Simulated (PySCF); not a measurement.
**C₄CdN₆, a cluster of ions: interaction energy**

Aim: the interaction energy of `[Cd+2]` with 2 × `N#C[N-]C#N`.

Programs: PySCF 2.14.0. All values are calculated, for the isolated system unless a continuum is named. Atoms count from 0, parts from 1.

## Step 1: The system as given

11 atoms, charge 0, multiplicity 1; geometry: GFN2-xTB. Parts: 1 = atom 0, `[Cd+2]`, charge 2; 2 = atoms 1–5, `N#C[N-]C#N`, charge -1; 3 = atoms 6–10, `N#C[N-]C#N`, charge -1.

## Step 2: Relaxing the molecule at PBE0-D3(BJ)/def2-SVP

Job settings and geometry (Å):

```
{"job": {"xc": "PBE0", "basis": "def2-SVP", "d3": "d3bj", "grid": 2, "kind": "geom", "shake": 0.01}, "charge": 0, "multiplicity": 1, "parts": [{"atoms": "0-0", "charge": 2, "multiplicity": 1}, {"atoms": "1-5", "charge": -1, "multiplicity": 1}, {"atoms": "6-10", "charge": -1, "multiplicity": 1}]}
Cd    -0.430255     0.227635     1.116337
N     -0.422709    -1.642082     0.434973
C     -0.277598    -1.974609    -0.706450
N      0.096653    -2.375363    -1.804285
C     -0.379697    -3.008560    -2.852259
N     -0.703986    -3.533075    -3.806825
N      3.712175     3.110248    -2.679434
C      2.944283     2.915250    -1.860649
N      2.014847     2.778991    -0.934130
C      1.574236     2.023016    -0.090221
N      1.114560     1.465316     0.861428
```

On the command line:

```
$ OMP_NUM_THREADS=1 python cluster_run.py task.json out
```

One launch serves the whole session: the jobs run in the order shown.

Standard output:

```text
step   0  E = -647.64566549  max force = 0.059715
step   1  E = -647.65366676  max force = 0.019888
step   2  E = -647.65869539  max force = 0.011559
step   3  E = -647.66450845  max force = 0.013597
step   4  E = -647.67157496  max force = 0.013544
step   5  E = -647.67887038  max force = 0.009983
step   6  E = -647.68335943  max force = 0.006604
step   7  E = -647.68402639  max force = 0.010248
step   8  E = -647.68462869  max force = 0.002790
step   9  E = -647.68503032  max force = 0.004146
step  10  E = -647.68528286  max force = 0.004476
step  11  E = -647.68545022  max force = 0.002624
step  12  E = -647.68555333  max force = 0.002467
step  13  E = -647.68568748  max force = 0.003079
step  14  E = -647.68583804  max force = 0.004108
step  15  E = -647.68399166  max force = 0.034055
step  16  E = -647.68581409  max force = 0.008089
step  17  E = -647.68594475  max force = 0.001146
step  18  E = -647.68596084  max force = 0.000936
step  19  E = -647.68601006  max force = 0.000507
step  20  E = -647.68601569  max force = 0.000339
optimisation converged
```

Run time: 12 min. Hardware: 1 thread of Arm Neoverse N1, shared host; peak memory 0.78 GiB.

Along the way: (the energy doesn't fall at every step)

| step | energy from step 0 (eV) | largest force component (eV/Å) |
| --- | --- | --- |
| 0 | 0.0000 | 3.0707 |
| 1 | -0.2177 | 1.0227 |
| 2 | -0.3546 | 0.5944 |
| 3 | -0.5127 | 0.6992 |
| 4 | -0.7050 | 0.6965 |
| 5 | -0.9036 | 0.5133 |
| 6 | -1.0257 | 0.3396 |
| 7 | -1.0439 | 0.5270 |
| 8 | -1.0602 | 0.1435 |
| 9 | -1.0712 | 0.2132 |
| 10 | -1.0780 | 0.2302 |
| 11 | -1.0826 | 0.1349 |
| 12 | -1.0854 | 0.1269 |
| 13 | -1.0891 | 0.1583 |
| 14 | -1.0932 | 0.2112 |
| 15 | -1.0429 | 1.7512 |
| 16 | -1.0925 | 0.4160 |
| 17 | -1.0961 | 0.0589 |
| 18 | -1.0965 | 0.0481 |
| 19 | -1.0978 | 0.0261 |
| 20 | -1.0980 | 0.0174 |

Close pairs (by a distance rule), those that changed most:

```
   bond  before (Å)  after (Å)  change (Å)
Cd0–N10       1.996      1.960      -0.036
 Cd0–N1       1.990      1.959      -0.031
  C4–N5       1.136      1.164      +0.028
  N6–C7       1.139      1.164      +0.025
  N8–C9       1.216      1.231      +0.015
  C7–N8       1.319      1.308      -0.011
  N1–C2       1.198      1.191      -0.007
  N3–C4       1.314      1.308      -0.006
```

The next job starts from the end point, and lists it.

| at the end point | value |
| --- | --- |
| point group (found at 0.08 Å tolerance) | C1 |
| rotational constants (GHz, main isotopes) | 14.342, 0.181, 0.181 |
| dipole moment (D) | 1.67 |

Contacts at the end point (a selection, picked against the atoms' radii; other short pairs can be missing):

```
    atoms  distance (Å)  kind (by distance and angle)  angle (°)
 Cd0···N1          1.96              bonding distance          –
Cd0···N10          1.96              bonding distance          –
 Cd0···C9          3.15  inside the van der Waals sum          –
 Cd0···C2          3.15  inside the van der Waals sum          –
```

Against the parts relaxed at this level the binding energy is -522.4 kcal/mol, without counterpoise.

## Step 3: Interaction energy: 1.96 Å

Job settings and geometry (Å):

```
{"job": {"kind": "inter", "xc": "PBE", "basis": "def2-SVP", "disp": "d3bj"}, "charge": 0, "multiplicity": 1, "parts": [{"atoms": "0-0", "charge": 2, "multiplicity": 1}, {"atoms": "1-5", "charge": -1, "multiplicity": 1}, {"atoms": "6-10", "charge": -1, "multiplicity": 1}]}
Cd     0.778430    -0.009089    -0.850016
N     -0.023907    -1.779371    -1.098386
C     -0.503302    -2.852737    -1.289377
N     -0.936361    -4.000523    -1.382702
C     -1.738723    -4.718347    -2.124937
N     -2.439375    -5.412036    -2.743694
N      4.490317     5.399314    -0.572416
C      3.545138     4.720212    -0.553949
N      2.439609     4.021628    -0.529980
C      2.058178     2.852551    -0.576251
N      1.572504     1.765164    -0.599807
```

With the program's defaults for keys left out, this is: PBE-D3(BJ)/def2-SVP interaction energy, counterpoise and uncorrected, gas phase.

Standard output:

```text
part 1, own basis, geometry of the cluster
coarse grid: 8208 points
cycle   1  E = -166.4146139411  dE = -1.257e+01  |g| = 1.253e+00  |ddm| = 3.105e+00
cycle   2  E = -166.4241918442  dE = -9.578e-03  |g| = 1.435e+00  |ddm| = 2.160e+00
cycle   3  E = -166.7717485756  dE = -3.476e-01  |g| = 1.204e-02  |ddm| = 9.826e-01
cycle   4  E = -166.7717666210  dE = -1.805e-05  |g| = 4.356e-03  |ddm| = 1.472e-02
cycle   5  E = -166.7717696617  dE = -3.041e-06  |g| = 2.200e-05  |ddm| = 3.512e-03
final grid: 14408 points
cycle   6  E = -166.7717701958  dE = -5.480e-11  |g| = 2.051e-05  |ddm| = 3.673e-05
converged SCF energy = -166.7717701958

part 2, own basis, geometry of the cluster
coarse grid: 5360 points
cycle   1  E = -239.8836474900  dE =  7.915e-01  |g| = 7.128e-01  |ddm| = 3.256e+00
cycle   2  E = -239.0958761234  dE =  7.878e-01  |g| = 1.950e+00  |ddm| = 2.188e+00
cycle   3  E = -239.9493149717  dE = -8.534e-01  |g| = 4.562e-01  |ddm| = 1.796e+00
cycle   4  E = -239.9970159752  dE = -4.770e-02  |g| = 1.055e-01  |ddm| = 4.154e-01
cycle   5  E = -239.9992239082  dE = -2.208e-03  |g| = 2.820e-02  |ddm| = 1.019e-01
cycle   6  E = -239.9993534740  dE = -1.296e-04  |g| = 1.584e-02  |ddm| = 2.915e-02
cycle   7  E = -239.9994127278  dE = -5.925e-05  |g| = 2.432e-03  |ddm| = 1.435e-02
cycle   8  E = -239.9994141839  dE = -1.456e-06  |g| = 3.802e-04  |ddm| = 2.580e-03
final grid: 55392 points
cycle   9  E = -240.0338522520  dE = -9.407e-06  |g| = 5.674e-03  |ddm| = 1.906e-02
cycle  10  E = -240.0338440892  dE =  8.163e-06  |g| = 8.578e-03  |ddm| = 1.278e-02
cycle  11  E = -240.0338558837  dE = -1.179e-05  |g| = 4.106e-03  |ddm| = 8.169e-03
cycle  12  E = -240.0338596150  dE = -3.731e-06  |g| = 1.025e-03  |ddm| = 3.388e-03
cycle  13  E = -240.0338598384  dE = -2.234e-07  |g| = 1.395e-04  |ddm| = 7.941e-04
cycle  14  E = -240.0338598415  dE = -3.157e-09  |g| = 7.803e-05  |ddm| = 1.659e-04
cycle  15  E = -240.0338598430  dE = -1.467e-09  |g| = 8.619e-06  |ddm| = 7.029e-05
cycle  16  E = -240.0338598430  dE = -1.569e-11  |g| = 4.662e-06  |ddm| = 1.354e-05
converged SCF energy = -240.0338598430

part 3, own basis, geometry of the cluster
coarse grid: 5360 points
cycle   1  E = -239.8834320790  dE =  7.906e-01  |g| = 7.129e-01  |ddm| = 3.254e+00
cycle   2  E = -239.0948264659  dE =  7.886e-01  |g| = 1.951e+00  |ddm| = 2.188e+00
cycle   3  E = -239.9489773473  dE = -8.542e-01  |g| = 4.569e-01  |ddm| = 1.797e+00
cycle   4  E = -239.9968222166  dE = -4.784e-02  |g| = 1.057e-01  |ddm| = 4.161e-01
cycle   5  E = -239.9990378509  dE = -2.216e-03  |g| = 2.829e-02  |ddm| = 1.021e-01
cycle   6  E = -239.9991635500  dE = -1.257e-04  |g| = 1.646e-02  |ddm| = 2.961e-02
cycle   7  E = -239.9992279077  dE = -6.436e-05  |g| = 2.364e-03  |ddm| = 1.482e-02
cycle   8  E = -239.9992292833  dE = -1.376e-06  |g| = 3.578e-04  |ddm| = 2.509e-03
final grid: 55392 points
cycle   9  E = -240.0338987348  dE = -9.209e-06  |g| = 5.966e-03  |ddm| = 2.036e-02
cycle  10  E = -240.0338894977  dE =  9.237e-06  |g| = 9.098e-03  |ddm| = 1.310e-02
cycle  11  E = -240.0339035249  dE = -1.403e-05  |g| = 3.826e-03  |ddm| = 8.134e-03
cycle  12  E = -240.0339066804  dE = -3.155e-06  |g| = 1.159e-03  |ddm| = 3.276e-03
cycle  13  E = -240.0339069698  dE = -2.894e-07  |g| = 1.161e-04  |ddm| = 8.868e-04
cycle  14  E = -240.0339069711  dE = -1.254e-09  |g| = 8.825e-05  |ddm| = 1.553e-04
cycle  15  E = -240.0339069730  dE = -1.892e-09  |g| = 8.543e-06  |ddm| = 7.864e-05
cycle  16  E = -240.0339069730  dE = -1.711e-11  |g| = 4.545e-06  |ddm| = 1.335e-05
converged SCF energy = -240.0339069730

part 1, own basis, relaxed alone: E = -166.7717701958 (as before)

part 2, own basis, relaxed alone
coarse grid: 5360 points
cycle   1  E = -239.8952236752  dE =  6.994e-01  |g| = 7.051e-01  |ddm| = 3.165e+00
cycle   2  E = -239.0786594114  dE =  8.166e-01  |g| = 1.987e+00  |ddm| = 2.115e+00
cycle   3  E = -239.9549513903  dE = -8.763e-01  |g| = 4.610e-01  |ddm| = 1.764e+00
cycle   4  E = -240.0039479748  dE = -4.900e-02  |g| = 1.142e-01  |ddm| = 4.245e-01
cycle   5  E = -240.0066547942  dE = -2.707e-03  |g| = 2.516e-02  |ddm| = 1.079e-01
cycle   6  E = -240.0068074011  dE = -1.526e-04  |g| = 1.780e-03  |ddm| = 2.238e-02
cycle   7  E = -240.0068082051  dE = -8.041e-07  |g| = 2.297e-04  |ddm| = 2.299e-03
final grid: 55392 points
cycle   8  E = -240.0415264812  dE = -1.034e-05  |g| = 6.294e-03  |ddm| = 1.913e-02
cycle   9  E = -240.0415141916  dE =  1.229e-05  |g| = 1.007e-02  |ddm| = 1.356e-02
cycle  10  E = -240.0415312752  dE = -1.708e-05  |g| = 4.240e-03  |ddm| = 8.810e-03
cycle  11  E = -240.0415350793  dE = -3.804e-06  |g| = 1.357e-03  |ddm| = 3.648e-03
cycle  12  E = -240.0415354909  dE = -4.115e-07  |g| = 3.619e-05  |ddm| = 1.030e-03
cycle  13  E = -240.0415354910  dE = -1.137e-10  |g| = 3.020e-05  |ddm| = 5.524e-05
converged SCF energy = -240.0415354910

part 3, own basis, relaxed alone: E = -240.0415354910 (as before)

cluster
final grid: 125192 points
cycle   1  E = -643.6730565939  dE =  3.699e+00  |g| = 3.147e+00  |ddm| = 5.212e+00
cycle   2  E = -551.8881836116  dE =  9.178e+01  |g| = 1.102e+01  |ddm| = 4.108e+01
cycle   3  E = -645.9203733785  dE = -9.403e+01  |g| = 2.566e+00  |ddm| = 4.060e+01
cycle   4  E = -646.4070063348  dE = -4.866e-01  |g| = 2.418e+00  |ddm| = 3.414e+00
cycle   5  E = -647.4397422031  dE = -1.033e+00  |g| = 1.001e+00  |ddm| = 2.026e+00
cycle   6  E = -647.6525767810  dE = -2.128e-01  |g| = 4.618e-01  |ddm| = 1.016e+00
cycle   7  E = -647.6999765040  dE = -4.740e-02  |g| = 1.918e-01  |ddm| = 4.864e-01
cycle   8  E = -647.7051506828  dE = -5.174e-03  |g| = 1.142e-01  |ddm| = 2.247e-01
cycle   9  E = -647.7071323099  dE = -1.982e-03  |g| = 6.820e-02  |ddm| = 1.181e-01
cycle  10  E = -647.7081345313  dE = -1.002e-03  |g| = 1.975e-02  |ddm| = 5.875e-02
cycle  11  E = -647.7082228918  dE = -8.836e-05  |g| = 2.579e-03  |ddm| = 1.502e-02
cycle  12  E = -647.7082225003  dE =  3.914e-07  |g| = 2.942e-03  |ddm| = 3.874e-03
cycle  13  E = -647.7082245211  dE = -2.021e-06  |g| = 3.503e-04  |ddm| = 2.460e-03
cycle  14  E = -647.7082244811  dE =  4.000e-08  |g| = 4.750e-04  |ddm| = 6.883e-04
cycle  15  E = -647.7082245505  dE = -6.944e-08  |g| = 4.288e-05  |ddm| = 4.787e-04
cycle  16  E = -647.7082245487  dE =  1.809e-09  |g| = 1.027e-04  |ddm| = 1.078e-04
cycle  17  E = -647.7082245510  dE = -2.293e-09  |g| = 1.425e-05  |ddm| = 7.606e-05
cycle  18  E = -647.7082245510  dE = -1.728e-11  |g| = 1.126e-05  |ddm| = 1.707e-05
converged SCF energy = -647.7082245510

part 1 in the basis of the cluster
final grid: 125192 points
cycle   1  E = -166.7719859363  dE = -2.177e-04  |g| = 1.744e-03  |ddm| = 1.145e-01
cycle   2  E = -166.7719860851  dE = -1.489e-07  |g| = 1.465e-03  |ddm| = 2.932e-03
cycle   3  E = -166.7719864742  dE = -3.891e-07  |g| = 4.697e-05  |ddm| = 1.426e-03
cycle   4  E = -166.7719864746  dE = -4.009e-10  |g| = 1.617e-06  |ddm| = 3.923e-05
converged SCF energy = -166.7719864746

part 2 in the basis of the cluster
final grid: 125192 points
cycle   1  E = -240.0441460826  dE = -1.027e-02  |g| = 4.243e-02  |ddm| = 8.329e-01
cycle   2  E = -240.0414135766  dE =  2.733e-03  |g| = 1.129e-01  |ddm| = 1.303e-01
cycle   3  E = -240.0444398540  dE = -3.026e-03  |g| = 2.667e-02  |ddm| = 1.079e-01
cycle   4  E = -240.0446025797  dE = -1.627e-04  |g| = 6.960e-03  |ddm| = 2.354e-02
cycle   5  E = -240.0446123048  dE = -9.725e-06  |g| = 3.952e-03  |ddm| = 8.613e-03
cycle   6  E = -240.0446152830  dE = -2.978e-06  |g| = 1.399e-03  |ddm| = 3.444e-03
cycle   7  E = -240.0446157572  dE = -4.743e-07  |g| = 1.067e-04  |ddm| = 1.146e-03
cycle   8  E = -240.0446157597  dE = -2.429e-09  |g| = 4.807e-05  |ddm| = 1.380e-04
cycle   9  E = -240.0446157602  dE = -5.107e-10  |g| = 6.430e-06  |ddm| = 3.960e-05
converged SCF energy = -240.0446157602

part 3 in the basis of the cluster
final grid: 125192 points
cycle   1  E = -240.0441538576  dE = -1.023e-02  |g| = 4.240e-02  |ddm| = 8.294e-01
cycle   2  E = -240.0414269277  dE =  2.727e-03  |g| = 1.128e-01  |ddm| = 1.303e-01
cycle   3  E = -240.0444469635  dE = -3.020e-03  |g| = 2.667e-02  |ddm| = 1.078e-01
cycle   4  E = -240.0446095638  dE = -1.626e-04  |g| = 6.993e-03  |ddm| = 2.354e-02
cycle   5  E = -240.0446194021  dE = -9.838e-06  |g| = 3.955e-03  |ddm| = 8.635e-03
cycle   6  E = -240.0446223869  dE = -2.985e-06  |g| = 1.391e-03  |ddm| = 3.441e-03
cycle   7  E = -240.0446228568  dE = -4.699e-07  |g| = 1.069e-04  |ddm| = 1.143e-03
cycle   8  E = -240.0446228592  dE = -2.421e-09  |g| = 4.854e-05  |ddm| = 1.383e-04
cycle   9  E = -240.0446228598  dE = -5.194e-10  |g| = 6.445e-06  |ddm| = 3.994e-05
converged SCF energy = -240.0446228598

Interaction energy (kcal/mol)
  counterpoise     -533.779
  uncorrected      -547.367
  dispersion part    -2.278
  deformation         9.664
  binding          -524.114

Decomposition of the uncorrected value (kcal/mol)
  electrostatic    -524.304
  Pauli             190.313
  orbital          -211.098
  dispersion         -2.278

Charge of each part in the cluster: 1.599 -0.800 -0.799
```

Wall time 56 s (1 thread of Arm Neoverse N1, shared host); peak memory 0.56 GiB.

Contacts at this geometry (a selection, picked against the atoms' radii; other short pairs can be missing):

```
    atoms  distance (Å)  kind (by distance and angle)  angle (°)
 Cd0···N1          1.96              bonding distance          –
Cd0···N10          1.96              bonding distance          –
 Cd0···C9          3.15  inside the van der Waals sum          –
 Cd0···C2          3.15  inside the van der Waals sum          –
```

The decomposition goes in steps from the parts' own densities: electrostatics between them unchanged, then the rise on making their orbitals orthogonal (called Pauli here; it holds the exchange-correlation between the parts too, so it can be small or negative at long range), then orbital relaxation, then the dispersion term. Charges of the parts share the cluster's density out in proportion to the parts' own densities.

The SCF energies in the log hold no dispersion term; the tabulated energies do.

The parts:

```csv
part,SMILES,deformation (kcal/mol),HOMO alone (eV),charge in the cluster (e)
1,[Cd+2],0.00,-30.34,1.599
2,N#C[N-]C#N,4.85,-0.07,-0.800
3,N#C[N-]C#N,4.82,-0.07,-0.799
```

## Step 4: Counterpoise and decomposition: 2.06 Å

The job, as its differences from that of step 3:

```diff
@@ -7,6 +7,6 @@
 N     -2.439375    -5.412036    -2.743694
-N      4.490317     5.399314    -0.572416
-C      3.545138     4.720212    -0.553949
-N      2.439609     4.021628    -0.529980
-C      2.058178     2.852551    -0.576251
-N      1.572504     1.765164    -0.599807
+N      4.530021     5.488027    -0.559906
+C      3.584842     4.808925    -0.541439
+N      2.479313     4.110341    -0.517470
+C      2.097882     2.941264    -0.563741
+N      1.612208     1.853877    -0.587297
```

With the program's defaults for keys left out, this is: PBE-D3(BJ)/def2-SVP interaction energy, counterpoise and uncorrected, gas phase.

Standard output:

```text
part 1, own basis, geometry of the cluster: E = -166.7717701958 (as before)

part 2, own basis, geometry of the cluster: E = -240.0338598430 (as before)

part 3, own basis, geometry of the cluster
coarse grid: 5360 points
cycle   1  E = -239.8834320790  dE =  7.906e-01  |g| = 7.129e-01  |ddm| = 3.254e+00
cycle   2  E = -239.0948264659  dE =  7.886e-01  |g| = 1.951e+00  |ddm| = 2.188e+00
cycle   3  E = -239.9489773473  dE = -8.542e-01  |g| = 4.569e-01  |ddm| = 1.797e+00
cycle   4  E = -239.9968222166  dE = -4.784e-02  |g| = 1.057e-01  |ddm| = 4.161e-01
cycle   5  E = -239.9990378509  dE = -2.216e-03  |g| = 2.829e-02  |ddm| = 1.021e-01
cycle   6  E = -239.9991635500  dE = -1.257e-04  |g| = 1.646e-02  |ddm| = 2.961e-02
cycle   7  E = -239.9992279077  dE = -6.436e-05  |g| = 2.364e-03  |ddm| = 1.482e-02
cycle   8  E = -239.9992292833  dE = -1.376e-06  |g| = 3.578e-04  |ddm| = 2.509e-03
final grid: 55392 points
cycle   9  E = -240.0338987347  dE = -9.209e-06  |g| = 5.966e-03  |ddm| = 2.036e-02
cycle  10  E = -240.0338894977  dE =  9.237e-06  |g| = 9.098e-03  |ddm| = 1.310e-02
cycle  11  E = -240.0339035249  dE = -1.403e-05  |g| = 3.826e-03  |ddm| = 8.134e-03
cycle  12  E = -240.0339066804  dE = -3.155e-06  |g| = 1.159e-03  |ddm| = 3.276e-03
cycle  13  E = -240.0339069698  dE = -2.894e-07  |g| = 1.161e-04  |ddm| = 8.868e-04
cycle  14  E = -240.0339069711  dE = -1.254e-09  |g| = 8.825e-05  |ddm| = 1.553e-04
cycle  15  E = -240.0339069730  dE = -1.891e-09  |g| = 8.543e-06  |ddm| = 7.864e-05
cycle  16  E = -240.0339069730  dE = -1.819e-11  |g| = 4.545e-06  |ddm| = 1.335e-05
converged SCF energy = -240.0339069730

part 1, own basis, relaxed alone: E = -166.7717701958 (as before)

part 2, own basis, relaxed alone: E = -240.0415354910 (as before)

part 3, own basis, relaxed alone: E = -240.0415354910 (as before)

cluster
final grid: 125192 points
cycle   1  E = -643.3814570880  dE =  4.002e+00  |g| = 3.241e+00  |ddm| = 5.193e+00
cycle   2  E = -551.3971652412  dE =  9.198e+01  |g| = 1.112e+01  |ddm| = 3.647e+01
cycle   3  E = -645.8450306442  dE = -9.445e+01  |g| = 2.597e+00  |ddm| = 3.592e+01
cycle   4  E = -646.3642263952  dE = -5.192e-01  |g| = 2.453e+00  |ddm| = 3.417e+00
cycle   5  E = -647.4475227862  dE = -1.083e+00  |g| = 9.806e-01  |ddm| = 2.088e+00
cycle   6  E = -647.6438070537  dE = -1.963e-01  |g| = 5.016e-01  |ddm| = 1.058e+00
cycle   7  E = -647.6955182773  dE = -5.171e-02  |g| = 2.112e-01  |ddm| = 4.933e-01
cycle   8  E = -647.7038932620  dE = -8.375e-03  |g| = 7.844e-02  |ddm| = 2.287e-01
cycle   9  E = -647.7050925960  dE = -1.199e-03  |g| = 3.605e-02  |ddm| = 8.109e-02
cycle  10  E = -647.7053771528  dE = -2.846e-04  |g| = 1.020e-02  |ddm| = 3.350e-02
cycle  11  E = -647.7053998910  dE = -2.274e-05  |g| = 3.321e-03  |ddm| = 9.492e-03
cycle  12  E = -647.7054024415  dE = -2.551e-06  |g| = 1.123e-03  |ddm| = 3.207e-03
cycle  13  E = -647.7054027010  dE = -2.595e-07  |g| = 6.179e-04  |ddm| = 1.404e-03
cycle  14  E = -647.7054026959  dE =  5.031e-09  |g| = 5.902e-04  |ddm| = 7.904e-04
cycle  15  E = -647.7054027848  dE = -8.890e-08  |g| = 1.059e-04  |ddm| = 5.324e-04
cycle  16  E = -647.7054027863  dE = -1.418e-09  |g| = 8.251e-05  |ddm| = 1.375e-04
cycle  17  E = -647.7054027875  dE = -1.199e-09  |g| = 3.886e-05  |ddm| = 7.762e-05
cycle  18  E = -647.7054027878  dE = -3.197e-10  |g| = 9.526e-06  |ddm| = 3.099e-05
converged SCF energy = -647.7054027878

part 1 in the basis of the cluster
final grid: 125192 points
cycle   1  E = -166.7719771781  dE = -2.090e-04  |g| = 1.678e-03  |ddm| = 1.058e-01
cycle   2  E = -166.7719773182  dE = -1.401e-07  |g| = 1.407e-03  |ddm| = 2.741e-03
cycle   3  E = -166.7719776772  dE = -3.590e-07  |g| = 4.630e-05  |ddm| = 1.335e-03
cycle   4  E = -166.7719776776  dE = -3.874e-10  |g| = 3.574e-06  |ddm| = 3.841e-05
converged SCF energy = -166.7719776776

part 2 in the basis of the cluster
final grid: 125192 points
cycle   1  E = -240.0441094554  dE = -1.023e-02  |g| = 4.243e-02  |ddm| = 8.237e-01
cycle   2  E = -240.0413781249  dE =  2.731e-03  |g| = 1.129e-01  |ddm| = 1.300e-01
cycle   3  E = -240.0444029063  dE = -3.025e-03  |g| = 2.668e-02  |ddm| = 1.078e-01
cycle   4  E = -240.0445657383  dE = -1.628e-04  |g| = 6.959e-03  |ddm| = 2.352e-02
cycle   5  E = -240.0445754698  dE = -9.732e-06  |g| = 3.949e-03  |ddm| = 8.610e-03
cycle   6  E = -240.0445784435  dE = -2.974e-06  |g| = 1.397e-03  |ddm| = 3.441e-03
cycle   7  E = -240.0445789169  dE = -4.734e-07  |g| = 1.067e-04  |ddm| = 1.144e-03
cycle   8  E = -240.0445789193  dE = -2.430e-09  |g| = 4.809e-05  |ddm| = 1.379e-04
cycle   9  E = -240.0445789198  dE = -5.102e-10  |g| = 6.449e-06  |ddm| = 3.958e-05
converged SCF energy = -240.0445789198

part 3 in the basis of the cluster
final grid: 125192 points
cycle   1  E = -240.0437331123  dE = -9.811e-03  |g| = 4.156e-02  |ddm| = 7.852e-01
cycle   2  E = -240.0410764621  dE =  2.657e-03  |g| = 1.113e-01  |ddm| = 1.282e-01
cycle   3  E = -240.0440178203  dE = -2.941e-03  |g| = 2.585e-02  |ddm| = 1.058e-01
cycle   4  E = -240.0441699302  dE = -1.521e-04  |g| = 6.915e-03  |ddm| = 2.284e-02
cycle   5  E = -240.0441795995  dE = -9.669e-06  |g| = 3.879e-03  |ddm| = 8.501e-03
cycle   6  E = -240.0441824787  dE = -2.879e-06  |g| = 1.347e-03  |ddm| = 3.360e-03
cycle   7  E = -240.0441829198  dE = -4.411e-07  |g| = 1.049e-04  |ddm| = 1.112e-03
cycle   8  E = -240.0441829221  dE = -2.280e-09  |g| = 4.939e-05  |ddm| = 1.359e-04
cycle   9  E = -240.0441829226  dE = -5.387e-10  |g| = 6.130e-06  |ddm| = 4.033e-05
converged SCF energy = -240.0441829226

Interaction energy (kcal/mol)
  counterpoise     -532.261
  uncorrected      -545.546
  dispersion part    -2.226
  deformation         9.664
  binding          -522.596

Decomposition of the uncorrected value (kcal/mol)
  electrostatic    -498.975
  Pauli             157.507
  orbital          -201.852
  dispersion         -2.226

Charge of each part in the cluster: 1.585 -0.794 -0.791
```

Run time: 49 s. Hardware: 1 thread of Arm Neoverse N1, shared host; peak memory 0.56 GiB.

Counterpoise interaction energy: -532.3 kcal/mol.

(Part 1 of 4 ends here.)
